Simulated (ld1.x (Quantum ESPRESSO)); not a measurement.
# Pseudopotential generation for astatine: TM, PBE, part 2 of 2

Task: generate the file, and judge it by its errors in other configurations, its logarithmic derivatives, its ghosts and its cutoff.

ld1.x (Quantum ESPRESSO) 7.5; PBE, scalar-relativistic. Earlier steps stand in the parts before.

### 3 Testing the new file in other configurations

At.test.in reads:

```
 &input
   title='At', zed=85., rel=1, dft='PBE', iswitch=2,
   config='[Xe] 4f14 5d10 6s2 6p4'
 /
 &test
   file_pseudo='At.UPF', nconf=8,
   configts(1)='5d10 6s2 6p4',
   configts(2)='5d10 6s2 6p5',
   configts(3)='5d10 6s2 6p3',
   configts(4)='5d10 6s2 6p2',
   configts(5)='5d10 6s2 6p5.3',
   configts(6)='5d9 6s2 6p6',
   configts(7)='5d10 6s2 6p1',
   configts(8)='5d9 6s2 6p5'
 /
```

Run with:

```sh
$ ld1.x < At.test.in > At.test.out
```

At.test.out, the pseudopotential blocks:

```text
     ---------------------- Testing the pseudopotential ----------------------

     At
     scalar relativistic calculation

     atomic number is 85.00   valence charge is 17.00
     dft =PBE   lsd =0 sic =0 latt =0  beta=0.20 tr2=1.0E-14
     mesh =1285 r(mesh) = 100.21809 xmin = -7.00 dx = 0.01250

     n l     nl             e AE (Ry)        e PS (Ry)    De AE-PS (Ry)
     3 2     5D   1(10.00)       -3.57084       -3.57088        0.00004
     1 0     6S   1( 2.00)       -2.04817       -2.04818        0.00001
     2 1     6P   1( 4.00)       -1.06332       -1.06330       -0.00002

     eps = 1.3E-15  iter = 17

     Etot =  -45735.090097 Ry,  -22867.545049 Ha, -622257.600817 eV
     Etotps =  -219.491280 Ry,    -109.745640 Ha,   -2986.330997 eV

     Ekin =      98.321800 Ry,      49.160900 Ha,    1337.736244 eV
     Encl =    -272.322183 Ry,    -136.161091 Ha,   -3705.132051 eV
     Ehrt =     151.746643 Ry,      75.873322 Ha,    2064.618259 eV
     Ecxc =     -53.022926 Ry,     -26.511463 Ha,    -721.413660 eV
     (Ecc =     -27.182229 Ry,     -13.591114 Ha,    -369.833061 eV)
     Epseu=    -144.214614 Ry,     -72.107307 Ha,   -1962.139789 eV

     ---------------------- End of pseudopotential test ----------------------

     ---------------------- Testing the pseudopotential ----------------------

     At
     scalar relativistic calculation

     atomic number is 85.00   valence charge is 17.00
     dft =PBE   lsd =0 sic =0 latt =0  beta=0.20 tr2=1.0E-14
     mesh =1285 r(mesh) = 100.21809 xmin = -7.00 dx = 0.01250

     n l     nl             e AE (Ry)        e PS (Ry)    De AE-PS (Ry)
     3 2     5D   1(10.00)       -2.91229       -2.92105        0.00877  !
     1 0     6S   1( 2.00)       -1.42396       -1.42640        0.00244
     2 1     6P   1( 5.00)       -0.49001       -0.49136        0.00135

     eps = 4.5E-15  iter = 17

     Etot =  -45735.860677 Ry,  -22867.930339 Ha, -622268.085088 eV
     Etotps =  -220.263029 Ry,    -110.131514 Ha,   -2996.831172 eV
     dEtot_ae =      -0.770580 Ry
     dEtot_ps =      -0.771749 Ry,   Delta E=       0.001169 Ry

     Ekin =      98.580711 Ry,      49.290355 Ha,    1341.258895 eV
     Encl =    -283.540982 Ry,    -141.770491 Ha,   -3857.771583 eV
     Ehrt =     162.229372 Ry,      81.114686 Ha,    2207.243052 eV
     Ecxc =     -53.550877 Ry,     -26.775439 Ha,    -728.596800 eV
     (Ecc =     -27.182229 Ry,     -13.591114 Ha,    -369.833061 eV)
     Epseu=    -143.981252 Ry,     -71.990626 Ha,   -1958.964737 eV

     ---------------------- End of pseudopotential test ----------------------

     ---------------------- Testing the pseudopotential ----------------------

     At
     scalar relativistic calculation

     atomic number is 85.00   valence charge is 17.00
     dft =PBE   lsd =0 sic =0 latt =0  beta=0.20 tr2=1.0E-14
     mesh =1285 r(mesh) = 100.21809 xmin = -7.00 dx = 0.01250

     n l     nl             e AE (Ry)        e PS (Ry)    De AE-PS (Ry)
     3 2     5D   1(10.00)       -4.31089       -4.29928       -0.01161  !
     1 0     6S   1( 2.00)       -2.73701       -2.73278       -0.00424
     2 1     6P   1( 3.00)       -1.69580       -1.69332       -0.00248

     eps = 5.5E-15  iter = 17

     Etot =  -45733.715500 Ry,  -22866.857750 Ha, -622238.898465 eV
     Etotps =  -218.117195 Ry,    -109.058597 Ha,   -2967.635617 eV
     dEtot_ae =       1.374597 Ry
     dEtot_ps =       1.374085 Ry,   Delta E=       0.000512 Ry

     Ekin =      97.891624 Ry,      48.945812 Ha,    1331.883398 eV
     Encl =    -259.654133 Ry,    -129.827066 Ha,   -3532.774447 eV
     Ehrt =     140.697890 Ry,      70.348945 Ha,    1914.292311 eV
     Ecxc =     -52.425708 Ry,     -26.212854 Ha,    -713.288101 eV
     (Ecc =     -27.182229 Ry,     -13.591114 Ha,    -369.833061 eV)
     Epseu=    -144.626867 Ry,     -72.313434 Ha,   -1967.748777 eV

     ---------------------- End of pseudopotential test ----------------------

     ---------------------- Testing the pseudopotential ----------------------

     At
     scalar relativistic calculation

     atomic number is 85.00   valence charge is 17.00
     dft =PBE   lsd =0 sic =0 latt =0  beta=0.20 tr2=1.0E-14
     mesh =1285 r(mesh) = 100.21809 xmin = -7.00 dx = 0.01250

     n l     nl             e AE (Ry)        e PS (Ry)    De AE-PS (Ry)
     3 2     5D   1(10.00)       -5.11648       -5.09357       -0.02291  !
     1 0     6S   1( 2.00)       -3.47531       -3.46611       -0.00921  !
     2 1     6P   1( 2.00)       -2.37418       -2.36996       -0.00422

     eps = 2.3E-15  iter = 16

     Etot =  -45731.684975 Ry,  -22865.842487 Ha, -622211.271761 eV
     Etotps =  -216.089181 Ry,    -108.044591 Ha,   -2940.043086 eV
     dEtot_ae =       3.405123 Ry
     dEtot_ps =       3.402099 Ry,   Delta E=       0.003024 Ry

     Ekin =      97.268399 Ry,      48.634200 Ha,    1323.403991 eV
     Encl =    -245.725432 Ry,    -122.862716 Ha,   -3343.264817 eV
     Ehrt =     129.393485 Ry,      64.696743 Ha,    1760.488055 eV
     Ecxc =     -51.776970 Ry,     -25.888485 Ha,    -704.461568 eV
     (Ecc =     -27.182229 Ry,     -13.591114 Ha,    -369.833061 eV)
     Epseu=    -145.248664 Ry,     -72.624332 Ha,   -1976.208747 eV

     ---------------------- End of pseudopotential test ----------------------

     ---------------------- Testing the pseudopotential ----------------------

     At
     scalar relativistic calculation

     atomic number is 85.00   valence charge is 17.00
     dft =PBE   lsd =0 sic =0 latt =0  beta=0.20 tr2=1.0E-14
     mesh =1285 r(mesh) = 100.21809 xmin = -7.00 dx = 0.01250

     n l     nl             e AE (Ry)        e PS (Ry)    De AE-PS (Ry)
     3 2     5D   1(10.00)       -2.73457       -2.74514        0.01057  !
     1 0     6S   1( 2.00)       -1.25310       -1.25585        0.00275
     2 1     6P   1( 5.30)       -0.33280       -0.33426        0.00146

     eps = 5.8E-16  iter = 21

     Etot =  -45735.983842 Ry,  -22867.991921 Ha, -622269.760839 eV
     Etotps =  -220.386676 Ry,    -110.193338 Ha,   -2998.513489 eV
     dEtot_ae =      -0.893745 Ry
     dEtot_ps =      -0.895397 Ry,   Delta E=       0.001652 Ry

     Ekin =      98.625379 Ry,      49.312689 Ha,    1341.866640 eV
     Encl =    -286.562322 Ry,    -143.281161 Ha,   -3898.879011 eV
     Ehrt =     165.184059 Ry,      82.592030 Ha,    2247.443620 eV
     Ecxc =     -53.690830 Ry,     -26.845415 Ha,    -730.500961 eV
     (Ecc =     -27.182229 Ry,     -13.591114 Ha,    -369.833061 eV)
     Epseu=    -143.942963 Ry,     -71.971481 Ha,   -1958.443776 eV

     ---------------------- End of pseudopotential test ----------------------

     ---------------------- Testing the pseudopotential ----------------------

     At
     scalar relativistic calculation

     atomic number is 85.00   valence charge is 17.00
     dft =PBE   lsd =0 sic =0 latt =0  beta=0.20 tr2=1.0E-14
     mesh =1285 r(mesh) = 100.21809 xmin = -7.00 dx = 0.01250

     n l     nl             e AE (Ry)        e PS (Ry)    De AE-PS (Ry)
     3 2     5D   1( 9.00)       -3.24909       -3.22118       -0.02792  !
     1 0     6S   1( 2.00)       -1.56272       -1.54617       -0.01655  !
     2 1     6P   1( 6.00)       -0.56167       -0.55454       -0.00713  !

     eps = 1.5E-15  iter = 17

     Etot =  -45733.306844 Ry,  -22866.653422 Ha, -622233.338416 eV
     Etotps =  -217.710577 Ry,    -108.855289 Ha,   -2962.103304 eV
     dEtot_ae =       1.783254 Ry
     dEtot_ps =       1.780703 Ry,   Delta E=       0.002551 Ry

     Ekin =      94.644434 Ry,      47.322217 Ha,    1287.703123 eV
     Encl =    -286.158060 Ry,    -143.079030 Ha,   -3893.378745 eV
     Ehrt =     158.723695 Ry,      79.361847 Ha,    2159.545883 eV
     Ecxc =     -52.934336 Ry,     -26.467168 Ha,    -720.208333 eV
     (Ecc =     -27.182229 Ry,     -13.591114 Ha,    -369.833061 eV)
     Epseu=    -131.986310 Ry,     -65.993155 Ha,   -1795.765232 eV

     ---------------------- End of pseudopotential test ----------------------

     ---------------------- Testing the pseudopotential ----------------------

     At
     scalar relativistic calculation

     atomic number is 85.00   valence charge is 17.00
     dft =PBE   lsd =0 sic =0 latt =0  beta=0.20 tr2=1.0E-14
     mesh =1285 r(mesh) = 100.21809 xmin = -7.00 dx = 0.01250

     n l     nl             e AE (Ry)        e PS (Ry)    De AE-PS (Ry)
     3 2     5D   1(10.00)       -5.97766       -5.95211       -0.02555  !
     1 0     6S   1( 2.00)       -4.25365       -4.24209       -0.01157  !
     2 1     6P   1( 1.00)       -3.09022       -3.09061        0.00039

     eps = 7.5E-15  iter = 10

     Etot =  -45728.957083 Ry,  -22864.478542 Ha, -622174.156906 eV
     Etotps =  -213.362774 Ry,    -106.681387 Ha,   -2902.948427 eV
     dEtot_ae =       6.133014 Ry
     dEtot_ps =       6.128506 Ry,   Delta E=       0.004508 Ry

     Ekin =      96.372148 Ry,      48.186074 Ha,    1311.209865 eV
     Encl =    -230.485356 Ry,    -115.242678 Ha,   -3135.913024 eV
     Ehrt =     117.969200 Ry,      58.984600 Ha,    1605.052730 eV
     Ecxc =     -51.075069 Ry,     -25.537535 Ha,    -694.911716 eV
     (Ecc =     -27.182229 Ry,     -13.591114 Ha,    -369.833061 eV)
     Epseu=    -146.143696 Ry,     -73.071848 Ha,   -1988.386283 eV

     ---------------------- End of pseudopotential test ----------------------

     ---------------------- Testing the pseudopotential ----------------------

     At
     scalar relativistic calculation

     atomic number is 85.00   valence charge is 17.00
     dft =PBE   lsd =0 sic =0 latt =0  beta=0.20 tr2=1.0E-14
     mesh =1285 r(mesh) = 100.21809 xmin = -7.00 dx = 0.01250

     n l     nl             e AE (Ry)        e PS (Ry)    De AE-PS (Ry)
     3 2     5D   1( 9.00)       -3.92796       -3.88295       -0.04501  !
     1 0     6S   1( 2.00)       -2.20735       -2.18365       -0.02370  !
     2 1     6P   1( 5.00)       -1.15828       -1.14686       -0.01142  !

     eps = 6.7E-15  iter = 17

     Etot =  -45732.452603 Ry,  -22866.226301 Ha, -622221.715877 eV
     Etotps =  -216.865140 Ry,    -108.432570 Ha,   -2950.600545 eV
     dEtot_ae =       2.637494 Ry
     dEtot_ps =       2.626140 Ry,   Delta E=       0.011355 Ry

     Ekin =      94.441047 Ry,      47.220524 Ha,    1284.935905 eV
     Encl =    -274.825721 Ry,    -137.412861 Ha,   -3739.194429 eV
     Ehrt =     148.056458 Ry,      74.028229 Ha,    2014.410734 eV
     Ecxc =     -52.381569 Ry,     -26.190784 Ha,    -712.687548 eV
     (Ecc =     -27.182229 Ry,     -13.591114 Ha,    -369.833061 eV)
     Epseu=    -132.155355 Ry,     -66.077678 Ha,   -1798.065206 eV

     ---------------------- End of pseudopotential test ----------------------
```

Energies count from the reference configuration 5d10 6s2 6p4; the error is all-electron less pseudo.

| valence configuration | charge | ΔE all-electron (eV) | error AE − PS (meV) |
| --- | --- | --- | --- |
| 5d10 6s2 6p5 | 0 | -10.484 | +16 |
| 5d10 6s2 6p3 | +2 | 18.702 | +7.0 |
| 5d10 6s2 6p2 | +3 | 46.329 | +41 |
| 5d10 6s2 6p5.3 | -0.3 | -12.160 | +22 |
| 5d9 6s2 6p6 | 0 | 24.262 | +35 |
| 5d10 6s2 6p1 | +4 | 83.444 | +61 |
| 5d9 6s2 6p5 | +1 | 35.885 | +154 |

### 4 Scattering by logarithmic derivatives

Taken from the files of the generation run. The phase is arctan(r·u′/u) with u = r·R, unwrapped, with energies in Ry. A pole is an energy at which the radial function vanishes at the test radius. The pseudo phase is shifted by a multiple of π to meet the all-electron one at the reference energy. Levels narrower than the energy grid can be missing from the poles. The last column is the largest difference on the grid between −1 and +1 Ry.

```tsv
channel	radius (bohr)	reference (Ry)	poles AE	poles PS	window around the reference with phases within 0.05 rad (Ry)	largest difference near zero (rad)
s	1.76	-2.05	4.27	3.81	the whole range	0.009
p	1.76	-1.06	none	0.52	below -0.5	1.547
d	1.76	-3.57	-2.61	-2.54	-4.2 to 0.1	0.067
```

Phases (rad) along the scan:

| E (Ry) | p AE | p PS | d AE | d PS |
| --- | --- | --- | --- | --- |
| -6.00 | 1.334 | 1.287 | 1.204 | 1.220 |
| -5.48 | 1.314 | 1.271 | 1.131 | 1.151 |
| -4.96 | 1.293 | 1.252 | 0.984 | 1.013 |
| -4.44 | 1.268 | 1.230 | 0.556 | 0.603 |
| -3.92 | 1.239 | 1.204 | -0.691 | -0.678 |
| -3.40 | 1.204 | 1.173 | -1.323 | -1.321 |
| -2.88 | 1.160 | 1.133 | -1.516 | -1.509 |
| -2.36 | 1.103 | 1.082 | -1.608 | -1.595 |
| -1.84 | 1.025 | 1.013 | -1.665 | -1.647 |
| -1.32 | 0.913 | 0.911 | -1.708 | -1.684 |
| -0.80 | 0.745 | 0.739 | -1.745 | -1.713 |
| -0.28 | 0.480 | 0.352 | -1.779 | -1.738 |
| 0.24 | 0.086 | -0.884 | -1.814 | -1.762 |
| 0.76 | -0.371 | -1.918 | -1.853 | -1.785 |
| 1.28 | -0.741 | -2.414 | -1.897 | -1.809 |
| 1.80 | -0.984 | -2.884 | -1.952 | -1.835 |
| 2.32 | -1.140 | -3.355 | -2.024 | -1.863 |
| 2.84 | -1.244 | -3.728 | -2.124 | -1.895 |
| 3.36 | -1.317 | -3.982 | -2.272 | -1.932 |
| 3.88 | -1.372 | -4.149 | -2.505 | -1.978 |
| 4.40 | -1.414 | -4.265 | -2.870 | -2.034 |
| 4.92 | -1.448 | -4.348 | -3.347 | -2.107 |

### 5 Plane-wave convergence, by spherical Bessel functions

A separate test, outside the generator: the pseudo-atom's Hamiltonian at the reference potential is diagonalised in spherical Bessel functions j_l(qr) that vanish at 20 bohr, with q² up to the cutoff.

All-electron valence levels (Ry): 6s -2.0482, 5d -3.5708, 6p -1.0633. The lowest levels of each channel (Ry) by cutoff; the last column sums, over occupied levels, occupation times the distance from the level at 400 Ry. A positive value at high cutoff is not a bound level.

| cutoff (Ry) | s #1 | s #2 | d #1 | p #1 | f #1 | Σ f·Δε (mRy) |
| --- | --- | --- | --- | --- | --- | --- |
| 8 | -1.9834 | -1.2495 | -0.7652 | -0.9082 | -0.0586 | 28807.0 |
| 15 | -7.4760 | -1.9926 | -1.3791 | -0.9806 | -0.0586 | 22359.5 |
| 30 | -17.3211 | -2.0421 | -3.1286 | -1.0039 | -0.0587 | 4672.5 |
| 45 | -19.4072 | -2.0458 | -3.5395 | -1.0413 | -0.0587 | 406.8 |
| 70 | -20.0075 | -2.0479 | -3.5688 | -1.0508 | -0.0587 | 71.1 |
| 100 | -20.1412 | -2.0481 | -3.5705 | -1.0590 | -0.0587 | 21.4 |
| 110 | -20.1429 | -2.0481 | -3.5707 | -1.0613 | -0.0587 | 9.6 |
| 160 | -20.1594 | -2.0482 | -3.5709 | -1.0630 | -0.0587 | 1.5 |
| 180 | -20.1606 | -2.0482 | -3.5709 | -1.0632 | -0.0587 | 0.6 |
| 230 | -20.1606 | -2.0482 | -3.5709 | -1.0632 | -0.0587 | 0.2 |
| 400 | -20.1616 | -2.0482 | -3.5709 | -1.0633 | -0.0587 | 0.0 |

The sum stays within 10 mRy from 110 Ry and within 1 mRy from 180 Ry. The sum leaves out empty levels, which can need more. Ghost test: ghost state, bound below the all-electron valence or empty levels of the same l: s at -274.3 eV.

### 6 Results

The summary covers parts 1 to 2.

```
                                                quantity                      value
               cutoffs for 10 and 1 mRy, occupied levels          110 Ry and 180 Ry
                                            bound ghosts            s at -274.31 eV
                            largest test error (AE − PS)  +154 meV, for 5d9 6s2 6p5
largest phase difference near zero energy, channels read                  1.547 rad
```

**Reading.** A bound ghost (s) makes it unfit for use: electrons can fall into a state that the atom doesn't have. By total energies transferability is poor: the largest error is 154 meV on 35.9 eV, for 5d9 6s2 6p5. It counts as hard, with 110 Ry needed at the looser tolerance. The slowest occupied level is 6p: taken alone it needs 120 Ry to come within 1 mRy, against 90 Ry for 5d. Of the channels read, p scatters worst near zero energy, by up to 1.55 rad. The pseudo curves have a pole with no partner nearby in the atom's: p at 0.52 Ry. At positive energy that is a spurious or a displaced resonance.

Cost: the run behind this took 1.8 s of wall time on one thread of Arm Neoverse V1. The machine was shared with other jobs, which can slow a run.
